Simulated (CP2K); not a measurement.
# CH5FSeSi (SMILES F[SiH2]C[SeH]), run twice

Wanted: energy and gradient of CH5FSeSi, IPEA1-xTB.

The calculation is run with CP2K 2026.2.

3 further runs of the same task are left out: 1 that didn't finish, 2 set aside as unsound or not needed.

**1. The system as given**

CH5FSeSi has 9 atoms, charge 0, and is taken as a singlet. SMILES: `F[SiH2]C[SeH]`. Geometry: a GFN2-xTB relaxation, a rough one for these elements and not checked as a minimum. This is one conformer, not always the lowest.

Bond lengths: F1–Si2 1.603 Å, Si2–C3 1.903 Å, C3–Se4 1.975 Å, Si2–H5 1.455 Å, Si2–H6 1.455 Å, C3–H7 1.091 Å, C3–H8 1.089 Å, Se4–H9 1.450 Å. Some angles: F1–Si2–C3 107.6°, Si2–C3–Se4 113.8°, F1–Si2–H5 105.7°, F1–Si2–H6 105.5°, C3–Si2–H5 110.0°, C3–Si2–H6 111.6°, Si2–C3–H7 111.0°, Si2–C3–H8 112.5°, Se4–C3–H7 104.2°, Se4–C3–H8 107.1°.

**2. First attempt**

Contents of run.inp:

```
&GLOBAL
 PROJECT_NAME run
 RUN_TYPE ENERGY_FORCE
 PRINT_LEVEL MEDIUM
&END GLOBAL

&FORCE_EVAL
 METHOD Quickstep
 &DFT
  CHARGE 6
  MULTIPLICITY 1
  ! Quickstep
  &QS
   METHOD XTB
   EPS_DEFAULT 1.0E-10
   &XTB
    GFN_TYPE TBLITE
    &TBLITE
     METHOD IPEA1
    &END TBLITE
    CHECK_ATOMIC_CHARGES F
   &END XTB
  &END QS
  &POISSON
   PERIODIC NONE
   POISSON_SOLVER ANALYTIC
  &END POISSON
  ! self-consistent field
  &SCF
   SCF_GUESS ATOMIC
   EPS_SCF 1.0E-07
   MAX_SCF 78
   ADDED_MOS 2
   &DIAGONALIZATION
    ALGORITHM STANDARD
   &END DIAGONALIZATION
   &MIXING
    METHOD DIRECT_P_MIXING
    ALPHA 0.4
   &END MIXING
   &SMEAR ON
    METHOD FERMI_DIRAC
    ELECTRONIC_TEMPERATURE [K] 300
   &END SMEAR
  &END SCF
  ! extra output
  &PRINT
   &MOMENTS
    PERIODIC F
    REFERENCE COM
    MAX_MOMENT 1
   &END MOMENTS
   &MO ON
    ENERGIES T
    OCCUPATION_NUMBERS T
    NDIGITS 6
    &EACH
     QS_SCF 0
    &END EACH
    ADD_LAST NUMERIC
   &END MO
   &HIRSHFELD OFF
   &END HIRSHFELD
  &END PRINT
 &END DFT
 ! structure
 &SUBSYS
  ! vacuum box
  &CELL
   ABC [angstrom] 15.7 16.3 15.4
   PERIODIC NONE
  &END CELL
  &COORD
   F     -2.040490     0.662690    -0.362720
   Si    -0.516230     1.014890    -0.010870
   C      0.552930    -0.468090    -0.539030
   Se     0.239470    -2.098380     0.531400
   H     -0.185130     2.179730    -0.816740
   H     -0.485260     1.210870     1.430290
   H      0.323050    -0.771630    -1.560950
   H      1.619370    -0.251410    -0.488510
   H      0.492300    -1.478670     1.817130
  &END COORD
  &TOPOLOGY
   &CENTER_COORDINATES
   &END CENTER_COORDINATES
  &END TOPOLOGY
 &END SUBSYS
 ! extra output
 &PRINT
  &FORCES ON
  &END FORCES
 &END PRINT
&END FORCE_EVAL
```

Started as:

```bash
OMP_NUM_THREADS=1 cp2k.psmp -i run.inp -o run.out
```

Standard output:

```text
CP2K| version string:                                       CP2K version 2026.2
[...]
 GLOBAL| Method name                                                        CP2K
[...]
 GLOBAL| Run type                                                   ENERGY_FORCE
[...]
                             - Atoms:                                          9
[...]
                             - Spherical basis functions:                     38
[...]
 Number of electrons:                                                         20
[...]
  *** SCF run converged in    40 steps ***
[...]
  Fermi energy:                                                -1.55684372208823
[...]
 TB_DIPOLE| Moment [Debye]          5.22143781      26.42670142      -2.17968251
 TB_DIPOLE| Derivative [a.u.]       0.00000000       0.00000000       0.00000000
[...]
 ENERGY| Total FORCE_EVAL ( QS ) energy [hartree]            -10.340247515532887
 FORCES| Atomic forces [hartree/bohr]
 FORCES|   Atom     x               y               z               |f|
 FORCES|      1  2.32113846E-02  1.64732999E-02  6.35272926E-03   2.91632501E-02
 FORCES|      2 -7.90996454E-02 -1.33288917E-02 -1.79857557E-02   8.22064514E-02
 FORCES|      3 -5.42213222E-03 -9.81155279E-02  3.71039015E-02   1.05036926E-01
 FORCES|      4  2.14292675E-02  1.68045828E-02 -3.36196206E-02   4.32653024E-02
 FORCES|      5  8.40464380E-03  5.71834502E-02 -3.05291800E-02   6.53652496E-02
 FORCES|      6 -3.50656443E-03  2.39092927E-02  5.06274483E-02   5.60989198E-02
 FORCES|      7 -1.76373618E-02  1.12033491E-03 -5.29537683E-02   5.58250236E-02
 FORCES|      8  5.40944713E-02  8.62181672E-03  3.07535632E-04   5.47781173E-02
 FORCES|      9 -1.47406339E-03 -1.26683577E-02  4.06967098E-02   4.26483569E-02
 FORCES| Sum    -1.18178037E-16  6.38378239E-16 -1.24900090E-16
 FORCES| Total atomic force                                       6.61129985E-16
[...]
```

Wall time 0.95 s (1 thread of Intel Xeon Platinum 8488C (Sapphire Rapids), shared host); peak memory 0.19 GiB.

**3. What went wrong**

The program ended normally, but the settings are unsound, so its numbers aren't properties of the molecule.

Cause: the charge typed isn't that of the species meant. To mend it: charge 0 in place of 6.

**4. Try two**

Contents of qs.inp:

```
&GLOBAL
  PROJECT qs
  RUN_TYPE ENERGY_FORCE
  PRINT_LEVEL MEDIUM
&END GLOBAL

&FORCE_EVAL
  METHOD Quickstep
  &DFT
    &QS
      METHOD XTB
      EPS_DEFAULT 1.0E-10
      &XTB
        GFN_TYPE TBLITE
        &TBLITE
          METHOD IPEA1
        &END TBLITE
        CHECK_ATOMIC_CHARGES F
      &END XTB
    &END QS
    &POISSON
      PERIODIC NONE
      POISSON_SOLVER ANALYTIC
    &END POISSON
    &SCF
      SCF_GUESS ATOMIC
      EPS_SCF 1.0E-07
      MAX_SCF 150
      ADDED_MOS 2
      &DIAGONALIZATION
        ALGORITHM STANDARD
      &END DIAGONALIZATION
      &MIXING
        METHOD DIRECT_P_MIXING
        ALPHA 0.4
      &END MIXING
      &SMEAR ON
        METHOD FERMI_DIRAC
        ELECTRONIC_TEMPERATURE [K] 300
      &END SMEAR
    &END SCF
    &PRINT
      &MOMENTS
        PERIODIC F
        REFERENCE COM
        MAX_MOMENT 1
      &END MOMENTS
      &MO ON
        ENERGIES T
        OCCUPATION_NUMBERS T
        NDIGITS 6
        &EACH
          QS_SCF 0
        &END EACH
        ADD_LAST NUMERIC
      &END MO
      &HIRSHFELD OFF
      &END HIRSHFELD
    &END PRINT
  &END DFT
  &SUBSYS
    &CELL
      ABC 15.7 16.3 15.4
      PERIODIC NONE
    &END CELL
    &COORD
      F     -2.040490     0.662690    -0.362720
      Si    -0.516230     1.014890    -0.010870
      C      0.552930    -0.468090    -0.539030
      Se     0.239470    -2.098380     0.531400
      H     -0.185130     2.179730    -0.816740
      H     -0.485260     1.210870     1.430290
      H      0.323050    -0.771630    -1.560950
      H      1.619370    -0.251410    -0.488510
      H      0.492300    -1.478670     1.817130
    &END COORD
    &TOPOLOGY
      &CENTER_COORDINATES
      &END CENTER_COORDINATES
    &END TOPOLOGY
  &END SUBSYS
  &PRINT
    &FORCES ON
    &END FORCES
  &END PRINT
&END FORCE_EVAL
```

Started as:

```bash
OMP_NUM_THREADS=1 cp2k.psmp qs.inp > qs.out
```

Standard output:

```text
CP2K| version string:                                       CP2K version 2026.2
[...]
 GLOBAL| Method name                                                        CP2K
[...]
 GLOBAL| Run type                                                   ENERGY_FORCE
[...]
                             - Atoms:                                          9
[...]
                             - Spherical basis functions:                     38
[...]
 Number of electrons:                                                         26
[...]
  *** SCF run converged in    15 steps ***
[...]
  Fermi energy:                                                -0.24442208372987
[...]
 TB_DIPOLE| Moment [Debye]          1.44173829       0.28703537       0.30109737
 TB_DIPOLE| Derivative [a.u.]       0.00000000       0.00000000       0.00000000
[...]
 ENERGY| Total FORCE_EVAL ( QS ) energy [hartree]            -16.119570887085153
 FORCES| Atomic forces [hartree/bohr]
 FORCES|   Atom     x               y               z               |f|
 FORCES|      1  9.87341826E-03  1.59958085E-03  2.79419192E-03   1.03851122E-02
 FORCES|      2 -7.10541899E-03 -3.34890542E-03  4.33593285E-03   8.97231632E-03
 FORCES|      3 -2.24617290E-03  1.91895438E-02 -1.97447242E-03   1.94211850E-02
 FORCES|      4 -1.89652378E-03  7.56659904E-03  1.74169911E-02   1.90840720E-02
 FORCES|      5 -3.14214233E-03 -9.50385299E-03  9.58786645E-03   1.38608608E-02
 FORCES|      6  8.88044806E-04  4.57002275E-05 -1.43330903E-02   1.43606472E-02
 FORCES|      7  3.22076720E-03 -3.61053410E-03 -1.48764235E-04   4.84060210E-03
 FORCES|      8  3.87780150E-03 -4.72149835E-03 -3.77946429E-03   7.18430522E-03
 FORCES|      9 -3.46977376E-03 -7.21663305E-03 -1.38991911E-02   1.60407804E-02
 FORCES| Sum    -1.08853898E-16 -6.59194921E-17  1.56125113E-16
 FORCES| Total atomic force                                       2.01418970E-16
[...]
```

Run time: 0.9 s. Hardware: 1 thread of Intel Xeon Platinum 8488C (Sapphire Rapids), shared host; peak memory 0.19 GiB.

**5. What came out**

At IPEA1-xTB:

| quantity | value |
| --- | --- |
| total energy | -16.11957 Eh |
| dipole moment (from atomic charges alone) | 1.50 D |
| HOMO energy | -10.73 eV |
| LUMO energy | -5.76 eV |
| HOMO–LUMO gap | 4.97 eV |
| largest force on an atom | 0.999 eV/Å |

The dipole comes from point charges on the atoms alone, without atomic dipoles, so it is partial. The largest force is 1.00 eV/Å: the shape isn't a stationary point for this species at this level.
